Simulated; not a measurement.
# ScSF: a trial structure relaxed, part 2 of 3

Aim: relax a trial structure of ScSF and see where it ends, then test the end with a random kick.

DFT PBE+D3(BJ), scalar-relativistic, plane waves, PAW. The steps go on from the part before.

### 5 Final relaxation

The end of the coarse run is made exact in the group found at a tolerance of 0.06 Å and reduced to its primitive cell.

Contents of input.yaml:

```yaml
crystal:
  lattice:
    - [1.8349524579, 1.0594102955, 4.1245832637]
    - [-1.8349524579, 1.0594102955, 4.1245832637]
    - [0.0, -2.1188205911, 4.1245832637]
  atoms:
    - { symbol: Sc, position: [0.2054168394, 0.2054168394, 0.2054168394] }
    - { symbol: S, position: [0.9888683576, 0.9888683576, 0.9888683576] }
    - { symbol: F, position: [0.492592623, 0.492592623, 0.492592623] }
basis:
  ecutwfc: 420
kpoints:
  mp_grid: { grid: [6, 6, 6] }
hamiltonian:
  xc: pbe
  dispersion: d3bj
scf:
  occupations: { method: gaussian, width: 0.02 }
output:
  forces: true
  stress: true
  eigenvalues: true
relax:
  adjacent_minimum: "off"
  f_tol: 0.01
  max_steps: 80
  cell: { stress_tol: 0.05 }
```

Command:

```sh
> dft run input.yaml --threads 1 --pin off --max-ram 2560MiB --backend cpu --events-out ev --progress --plain --runs-dir out
```

The program printed, cut to the lines that bear on the results:

```text
Warning: RAYON_NUM_THREADS=1 ignored (pool sized by the plan → 1); use --threads N
[...]
Pseudopotentials: kind: paw
Pseudopotential: Sc, paw, valence charge 11, recommended cutoff 420 eV (normal), Sc.paw
Pseudopotential: S, paw, valence charge 6, recommended cutoff 420 eV (normal), S.paw
Pseudopotential: F, paw, valence charge 7, recommended cutoff 420 eV (normal), F.paw
Functional definition: PBE
[...]
Crystal: 3 atoms, lattice volume = 48.108 Å³
[...]
  cell:  # Å, volume = 48.1332 Å³
    - [1.8363145587472598, 1.060196704792909, 4.120591995087853]
    - [-1.8363145587472598, 1.060196704792909, 4.120591995087853]
    - [5.530196785071784e-34, -2.1203934096357697, 4.120591995075001]
  atoms:
    - { symbol: Sc, position: [0.2054770687230549, 0.2054770687230549, 0.20547706872305493] }
    - { symbol: S, position: [0.9888529836710911, 0.9888529836710911, 0.9888529836710912] }
    - { symbol: F, position: [0.49254776760585384, 0.49254776760585384, 0.49254776760585384] }
```

It took 9.7 s on 1 thread of Arm Neoverse V2, shared host; peak memory 0.34 GiB.

Step by step:

| step | energy from step 1 (eV/cell) | largest force component (eV/Å) | pressure (GPa) | volume (Å³) |
| --- | --- | --- | --- | --- |
| 1 | 0.0000 | 0.0096 | 0.04 | 48.11 |
| 2 | 0.0000 | 0.0007 | 0.04 | 48.11 |
| 3 | 0.0000 | 0.0030 | -0.01 | 48.13 |
| 4 | 0.0000 | 0.0030 | -0.01 | 48.13 |

Step 1 is the start. Step 4 repeats the geometry before it on a plane-wave basis chosen anew for that cell, so its energy need not be comparable with the rows above.

Lengths and angles in the start's conventional setting:

|  | before | after | change |
| --- | --- | --- | --- |
| a (Å) | 3.670 | 3.673 | +0.1 % |
| b (Å) | 3.670 | 3.673 | +0.1 % |
| c (Å) | 12.374 | 12.362 | -0.1 % |
| volume (Å³/atom) | 16.04 | 16.04 | +0.1 % |
| shortest distance (Å) | 2.194 | 2.196 | +0.1 % |
| space group (0.01 Å) | R3m | R3m | same |

The run keeps the 6 symmetry operations of the start, so it could not have lowered the symmetry.

### 6 Changed: ecutwfc 500 eV, f_tol 0.1, max_displacement 0.05

input.yaml, as its differences from that of step 5:

```diff
@@ -10,3 +10,3 @@
 basis:
-  ecutwfc: 420
+  ecutwfc: "500 eV"
 kpoints:
@@ -20,8 +20,9 @@
   forces: true
+  eigenvalues: true
   stress: true
-  eigenvalues: true
 relax:
   adjacent_minimum: "off"
-  f_tol: 0.01
+  f_tol: 0.1
   max_steps: 80
   cell: { stress_tol: 0.05 }
+  max_displacement: 0.05
```

Command:

```sh
> dft run input.yaml --threads 1 --pin off --max-ram 2560MiB --backend cpu --events-out ev --progress --plain --runs-dir out
```

The program printed:

```text
Warning: RAYON_NUM_THREADS=1 ignored (pool sized by the plan → 1); use --threads N
Engine: dft, aarch64-unknown-linux-gnu
Pseudopotentials: kind: paw
Pseudopotential: Sc, paw, valence charge 11, recommended cutoff 420 eV (normal), Sc.paw
Pseudopotential: S, paw, valence charge 6, recommended cutoff 420 eV (normal), S.paw
Pseudopotential: F, paw, valence charge 7, recommended cutoff 420 eV (normal), F.paw
Functional definition: PBE
  parameter kappa = 0.804
  parameter beta = 0.06672455060314922
  exchange = pbe_x(kappa = kappa, mu = beta*pi^2/3)
  correlation = pbe_c(beta = beta)
Crystal: 3 atoms, lattice volume = 48.108 Å³
Basis set: ecut = 500 eV, 1251 PW (Γ), exchange–correlation on 72×72×72 points (8 copies of the dense FFT grid, shifted against one another)
Bands: 16, of which v1, the nominal top of the filled ones, is band 12 counted from 1 (11 counted from 0)
Symmetry: 6 space group operations
Space group: R3m (ITA 160), of the structure as read, at distance tolerance 3.6e-5 Å
k-points: 32 of 216 (time reversal used)
Non-local potential: Sc, projectors of the file, l = 0: 3, l = 1: 2, l = 2: 3, l = 3: 1
Non-local potential: S, projectors of the file, l = 0: 2, l = 1: 2, l = 2: 2
Non-local potential: F, projectors of the file, l = 0: 2, l = 1: 2, l = 2: 1
PAW form: soft (Blöchl's): semilocal exchange-correlation on the pseudo side does not see the compensation charge
PAW one-centre angular grid: Sc, 590 points (default); XC on 64 Gauss nodes
PAW one-centre angular grid: S, 110 points (default); XC on 64 Gauss nodes
PAW one-centre angular grid: F, 110 points (default); XC on 64 Gauss nodes
Initial density: superposition of atomic densities (neutral atoms: chi_scale 0, normalization atom), corrected by the library's trained network
Initial wavefunctions: pseudopotential atomic-orbital guess
Functional: x = pbe(κ = 0.804, μ = 0.2195149727645171), c = pbe(β = 0.06672455060314922)
SCF iter   1: F=—  HF=-3852.234822 eV  |F-HF|=—  |Δ(HF+E_count)|=         —  Δρ=3.28e-3  dr2=4.86e-3  ethr=1.77e-3  ⟨swp⟩=5.5  Hψ=2470  notcnv=0
preconditioner: auto → none  [insulator: Δε(μ)=2.529 eV  Ē_g=7.933 eV  σ=0.020 eV  W_gap=1.00  n_scr=14 (ndim 8)  ℏωp=20.0 eV  f_vac=0.025  D(μ)=0.00/eV (n_scr^D=0)  ε∞_Penn≈7.4]
SCF iter   2: F=—  HF=-3852.234346 eV  |F-HF|=—  |Δ(HF+E_count)|=   4.76e-4  Δρ=2.75e-3  dr2=1.87e-3  ethr=2.03e-5  ⟨swp⟩=2.5  Hψ=1169  notcnv=0
SCF iter   3: F=—  HF=-3852.234094 eV  |F-HF|=—  |Δ(HF+E_count)|=   2.52e-4  Δρ=9.22e-4  dr2=2.35e-4  ethr=7.79e-6  ⟨swp⟩=2.0  Hψ=896  notcnv=0
SCF iter   4: F=—  HF=-3852.234216 eV  |F-HF|=—  |Δ(HF+E_count)|=   1.22e-4  Δρ=3.00e-4  dr2=2.61e-5  ethr=9.79e-7  ⟨swp⟩=2.2  Hψ=697  notcnv=0
SCF iter   5: F=—  HF=-3852.234244 eV  |F-HF|=—  |Δ(HF+E_count)|=   2.82e-5  Δρ=1.14e-4  dr2=4.57e-6  ethr=1.09e-7  ⟨swp⟩=2.0  Hψ=730  notcnv=0
SCF iter   6: F=—  HF=-3852.234246 eV  |F-HF|=—  |Δ(HF+E_count)|=   2.07e-6  Δρ=3.23e-5  dr2=1.78e-7  ethr=1.90e-8  ⟨swp⟩=2.9  Hψ=848  notcnv=0
SCF iter   7: F=-3852.234246 eV  HF=-3852.234246 eV  |F-HF|=2.12e-8  |Δ(HF+E_count)|=   3.98e-7  Δρ=8.10e-6  dr2=1.51e-8  ethr=4.17e-10  ⟨swp⟩=5.1  Hψ=2234  notcnv=0
SCF 1 converged in 7 iterations: F = -3852.234246 eV  dr2 = 1.51e-8
relax step   1: F+E_penalty+E_count = -3852.23424638 eV  Δ(F+E_penalty+E_count) = +0.000e0 eV  max|allowed force component| = 9.987e-3 eV/Å  Δτ_max = 0.0000 Å  P = +0.043 GPa  Ω = 48.108 Å³  (7 SCF iters, dr2 threshold 1.00e-7 eV, accepted)
Crystal: 3 atoms, lattice volume = 48.104 Å³
Initial density: handed on by an earlier stage of this run
Initial wavefunctions: those handed on with the density
iter 1 solved again at ethr=2.45e-8 eV; its pass at ethr=3.10e-3 eV (dr2=5.88e-6 eV) is discarded
SCF iter   1: F=—  HF=-3852.234275 eV  |F-HF|=—  |Δ(HF+E_count)|=         —  Δρ=1.53e-4  dr2=5.69e-6  ethr=2.45e-8  ⟨swp⟩=2.0  Hψ=3331  notcnv=0
preconditioner: auto → none  [insulator: Δε(μ)=2.547 eV  Ē_g=7.986 eV  σ=0.020 eV  W_gap=1.00  n_scr=14 (ndim 8)  ℏωp=20.0 eV  f_vac=0.026  D(μ)=0.00/eV (n_scr^D=0)  ε∞_Penn≈7.3]
SCF iter   2: F=—  HF=-3852.234281 eV  |F-HF|=—  |Δ(HF+E_count)|=   5.95e-6  Δρ=5.78e-5  dr2=8.69e-7  ethr=2.37e-8  ⟨swp⟩=2.0  Hψ=698  notcnv=0
SCF iter   3: F=—  HF=-3852.234281 eV  |F-HF|=—  |Δ(HF+E_count)|=   1.20e-7  Δρ=4.07e-5  dr2=6.31e-7  ethr=3.62e-9  ⟨swp⟩=2.0  Hψ=768  notcnv=0
SCF iter   4: F=-3852.234281 eV  HF=-3852.234281 eV  |F-HF|=9.04e-9  |Δ(HF+E_count)|=   1.30e-7  Δρ=1.07e-5  dr2=1.55e-8  ethr=1.10e-10  ⟨swp⟩=3.1  Hψ=2051  notcnv=0
SCF 2 converged in 4 iterations: F = -3852.234281 eV  dr2 = 1.55e-8
relax step   2: F+E_penalty+E_count = -3852.23428079 eV  Δ(F+E_penalty+E_count) = -3.441e-5 eV  max|allowed force component| = 8.291e-4 eV/Å  Δτ_max = 0.0009 Å  P = +0.040 GPa  Ω = 48.104 Å³  energy of the carried Pulay correction = -1.341e-7 eV  (4 SCF iters, dr2 threshold 2.63e-8 eV, accepted)
Crystal: 3 atoms, lattice volume = 48.133 Å³
iter 1 solved again at ethr=2.33e-8 eV; its pass at ethr=3.10e-3 eV (dr2=5.60e-6 eV) is discarded
SCF iter   1: F=—  HF=-3852.234279 eV  |F-HF|=—  |Δ(HF+E_count)|=         —  Δρ=9.40e-5  dr2=6.11e-6  ethr=2.33e-8  ⟨swp⟩=2.0  Hψ=3331  notcnv=0
preconditioner: auto → none  [insulator: Δε(μ)=2.551 eV  Ē_g=7.983 eV  σ=0.020 eV  W_gap=1.00  n_scr=14 (ndim 8)  ℏωp=20.0 eV  f_vac=0.026  D(μ)=0.00/eV (n_scr^D=0)  ε∞_Penn≈7.3]
SCF iter   2: F=—  HF=-3852.234285 eV  |F-HF|=—  |Δ(HF+E_count)|=   5.92e-6  Δρ=8.53e-5  dr2=2.20e-6  ethr=2.33e-8  ⟨swp⟩=2.0  Hψ=768  notcnv=0
SCF iter   3: F=—  HF=-3852.234285 eV  |F-HF|=—  |Δ(HF+E_count)|=   4.47e-7  Δρ=2.22e-5  dr2=2.28e-7  ethr=9.18e-9  ⟨swp⟩=2.0  Hψ=758  notcnv=0
SCF iter   4: F=—  HF=-3852.234285 eV  |F-HF|=—  |Δ(HF+E_count)|=   2.75e-9  Δρ=8.29e-6  dr2=2.47e-8  ethr=9.51e-10  ⟨swp⟩=2.0  Hψ=677  notcnv=0
SCF iter   5: F=-3852.234285 eV  HF=-3852.234285 eV  |F-HF|=9.60e-10  |Δ(HF+E_count)|=   7.39e-9  Δρ=3.52e-6  dr2=4.78e-9  ethr=3.74e-11  ⟨swp⟩=4.0  Hψ=1678  notcnv=0
SCF 3 converged in 5 iterations: F = -3852.234285 eV  dr2 = 4.78e-9
relax step   3: F+E_penalty+E_count = -3852.23428477 eV  Δ(F+E_penalty+E_count) = -3.979e-6 eV  max|allowed force component| = 3.589e-3 eV/Å  Δτ_max = 0.0005 Å  P = -0.008 GPa  Ω = 48.133 Å³  energy of the carried Pulay correction = -1.855e-6 eV  (5 SCF iters, dr2 threshold 8.96e-9 eV, accepted)
Initial wavefunctions: pseudopotential atomic-orbital guess (no wavefunctions were taken with the density)
iter 1 solved again at ethr=7.29e-8 eV; its pass at ethr=3.10e-3 eV (dr2=1.75e-5 eV) is discarded
SCF iter   1: F=—  HF=-3852.234273 eV  |F-HF|=—  |Δ(HF+E_count)|=         —  Δρ=3.05e-5  dr2=1.34e-8  ethr=7.29e-8  ⟨swp⟩=3.0  Hψ=3871  notcnv=0
preconditioner: auto → none  [insulator: Δε(μ)=2.551 eV  Ē_g=7.981 eV  σ=0.020 eV  W_gap=1.00  n_scr=14 (ndim 8)  ℏωp=20.0 eV  f_vac=0.026  D(μ)=0.00/eV (n_scr^D=0)  ε∞_Penn≈7.3]
SCF iter   2: F=—  HF=-3852.234286 eV  |F-HF|=—  |Δ(HF+E_count)|=   1.32e-5  Δρ=1.54e-5  dr2=5.28e-9  ethr=5.57e-11  ⟨swp⟩=2.3  Hψ=915  notcnv=0
SCF iter   3: F=—  HF=-3852.234287 eV  |F-HF|=—  |Δ(HF+E_count)|=   1.71e-6  Δρ=8.04e-6  dr2=1.89e-9  ethr=2.20e-11  ⟨swp⟩=2.0  Hψ=768  notcnv=0
SCF iter   4: F=-3852.234288 eV  HF=-3852.234288 eV  |F-HF|=1.59e-11  |Δ(HF+E_count)|=   6.29e-7  Δρ=2.18e-7  dr2=1.81e-11  ethr=1.00e-12  ⟨swp⟩=4.9  Hψ=2554  notcnv=0
SCF 4 converged in 4 iterations: F = -3852.234288 eV  dr2 = 1.81e-11
relax step   4: F+E_penalty+E_count = -3852.23428806 eV  Δ(F+E_penalty+E_count) = -3.288e-6 eV  max|allowed force component| = 3.565e-3 eV/Å  Δτ_max = 0.0000 Å  P = -0.009 GPa  Ω = 48.133 Å³  stress off target by 1.01e-2 GPa  SCF on the basis re-selected at this cell (its energy is not comparable with the rows above)  (4 SCF iters)
basis re-selected at this cell: Δ(F+E_penalty+E_count) = -3.288e-6 eV, ΔP = -0.000 GPa vs the last step (what re-selecting the basis moved, of the pressure what is left beyond the Pulay correction that the steps carried, after the strain that the cell walked since its last selection, with what the two solves' SCF thresholds leave and, on support functions, any second-order correction that the steps lacked; it is no measure of the basis error at this ecutwfc). This SCF's stress stands 1.01e-2 GPa from its target on what of the cell is left free (relax.cell.stress_tol is 5.00e-2 GPa) and its largest allowed force component is 3.57e-3 eV/Å (relax.f_tol is 1.00e-1 eV/Å): within both
SCF converged after 4 iterations
Free energy (F): -3852.234288 eV
Harris-Foulkes:  -3852.234288 eV  (|F-HF|=1.59e-11)
Internal energy: -3852.234288 eV  (E = F + TS)
E sigma→0 (E₀):  -3852.234288 eV
Fermi energy:    8.446031 eV
--- Per-component energies (eV) ---
  E_band       = -198.189546
  E_kinetic    = 576.747283
  E_local      = -1630.163274  (includes V_loc(G=0)·N_el)
  E_nonlocal   = 181.164194
  E_hartree    = 590.499389
  E_xc         = -283.554275
  E_vxc        = -321.918844  (∫ρ·V_xc dr)
  E_paw        = -1755.077411  (= ΣΔE_a)
  E_vpaw       = -185.018853  (= ΣTr[D̂ρ^β])
  E_aug_tail   = 0.001041  (compensation charges beyond the density's cutoff)
  E_ewald      = -1531.051343
  E_disp       = -0.799893  (pairwise vdW)
  E_smearing   = -0.000000  (= −TS)
  E_closure    = -0.000000  (closes the sum)
  Σ components = -3852.234288   (vs F -3852.234288, Δ=0.00e0)
--- Forces (eV/Å), atoms counted from 1 ---
  atom   1  Sc     0.00000000     0.00000000    -0.00282403
  atom   2  S     -0.00000000    -0.00000000     0.00356541
  atom   3  F      0.00000000     0.00000000    -0.00074116
  max |Σ_I F_I| component: 2.22e-7 eV/Å
--- Stress (GPa, compression-positive) ---
       -0.007782       0.000000       0.000000
        0.000000      -0.007782       0.000000
        0.000000       0.000000      -0.010067
  P = ⅓ Tr σ = -0.0085 GPa (-0.085 kbar)
--- Band table (eV; the first three rows and the last of 32) ---
  k-point 0: bands = ["-41.8393", "-20.4110", "-20.4110", "-20.4066", "-16.1471", "-4.0745", "1.6563", "1.6563", "1.9885", "6.2519", "7.1708", "7.1708", "10.2090", "10.2090", "11.6496", "12.5997"]
  k-point 1: bands = ["-41.8361", "-20.4976", "-20.4190", "-20.3892", "-16.0729", "-3.9886", "1.7028", "1.7503", "2.1704", "5.9549", "6.5448", "6.8573", "10.2063", "10.4943", "11.3914", "12.2923"]
  k-point 2: bands = ["-41.8297", "-20.6411", "-20.4350", "-20.3754", "-15.9372", "-3.7594", "1.7706", "1.9399", "2.5172", "5.0871", "5.8488", "6.3911", "10.0851", "10.7944", "11.1525", "12.0027"]
  k-point 31: bands = ["-41.8387", "-20.4299", "-20.4120", "-20.4120", "-16.1306", "-4.0412", "1.7086", "1.7086", "2.9960", "4.7600", "7.1663", "7.1663", "9.7526", "10.1157", "10.1157", "12.2604"]
--- Relaxed structure (3 steps of the walk, 3 accepted, 1 SCFs on fresh bases) ---
  F+E_penalty+E_count = -3852.23428806 eV   max|allowed force component| = 3.565e-3 eV/Å   (the final SCF, on the basis selected at the relaxed cell)
  cell:  # Å, volume = 48.1326 Å³
    - [1.8363640227848486, 1.0602252628683273, 4.120321126886309]
    - [-1.8363640227848486, 1.0602252628683273, 4.120321126886309]
    - [1.415218682230109e-33, -2.1204505257866026, 4.120321126873455]
  atoms:
    - { symbol: Sc, position: [0.20548201810090685, 0.20548201810090685, 0.20548201810090688] }
    - { symbol: S, position: [0.9888517583840275, 0.9888517583840275, 0.9888517583840277] }
    - { symbol: F, position: [0.4925440435150656, 0.4925440435150656, 0.4925440435150656] }
```

Wall time 12 s (1 thread of Arm Neoverse V2, shared host); peak memory 0.37 GiB.

```csv
run,ending,energy change,pressure (GPa),gap (eV),force (eV/Å),cycles,time
step 5,converged,0,0.0,2.55,0.00,-,9.7 s
variant,converged,-1.7 meV/atom,0.0,2.55,0.00,-,12 s
```


### 7 Reference for the kick test

Contents of input.yaml:

```yaml
crystal:
  lattice:
    - [-1.8363145587, -3.1805901144, 0.0]
    - [1.8363145587, 1.0601967048, 4.1205919951]
    - [-5.5089436762, 3.1805901144, 0.0]
  atoms:
    - { symbol: Sc, position: [0.3082156031, 0.6164312062, 0.1027385344] }
    - { symbol: Sc, position: [0.8082156031, 0.6164312062, 0.6027385344] }
    - { symbol: S, position: [0.4832794755, 0.966558951, 0.4944264918] }
    - { symbol: S, position: [0.9832794755, 0.966558951, 0.9944264918] }
    - { symbol: F, position: [0.7388216514, 0.4776433028, 0.2462738838] }
    - { symbol: F, position: [0.2388216514, 0.4776433028, 0.7462738838] }
basis:
  ecutwfc: 420
kpoints:
  mp_grid: { grid: [4, 4, 2] }
hamiltonian:
  xc: pbe
  dispersion: d3bj
scf:
  occupations: { method: gaussian, width: 0.1 }
  lower_state_search: "off"
output:
  forces: true
  stress: true
  eigenvalues: true
```

Command:

```sh
> dft run input.yaml --threads 1 --pin off --max-ram 2560MiB --backend cpu --events-out ev --progress --plain --runs-dir out
```

The program printed, cut to the lines that bear on the results:

```text
[...]
SCF converged after 7 iterations
Free energy (F): -7704.453692 eV
[...]
E sigma→0 (E₀):  -7704.453692 eV
Fermi energy:    8.446694 eV
[...]
--- Forces (eV/Å), atoms counted from 1 ---
  atom   1  Sc     0.00529677    -0.00305809     0.00294353
  atom   2  Sc     0.00529677    -0.00305809     0.00294353
  atom   3  S     -0.00466713     0.00269457     0.00006245
  atom   4  S     -0.00466713     0.00269457     0.00006245
  atom   5  F     -0.00060305     0.00034817    -0.00289122
  atom   6  F     -0.00060305     0.00034817    -0.00289122
[...]
--- Stress (GPa, compression-positive) ---
        0.009496       0.049923      -0.014411
        0.049923       0.067142       0.008320
       -0.014411       0.008320      -0.048376
  P = ⅓ Tr σ = 0.0094 GPa (0.094 kbar)
--- Band table (eV; the first three rows and the last of 14) ---
[...]
```

It took 2.7 s on 1 thread of Arm Neoverse V2, shared host; peak memory 0.31 GiB.

The cell holds 6 atoms, 2 times the relaxed one.

(Part 2 of 3 ends here.)
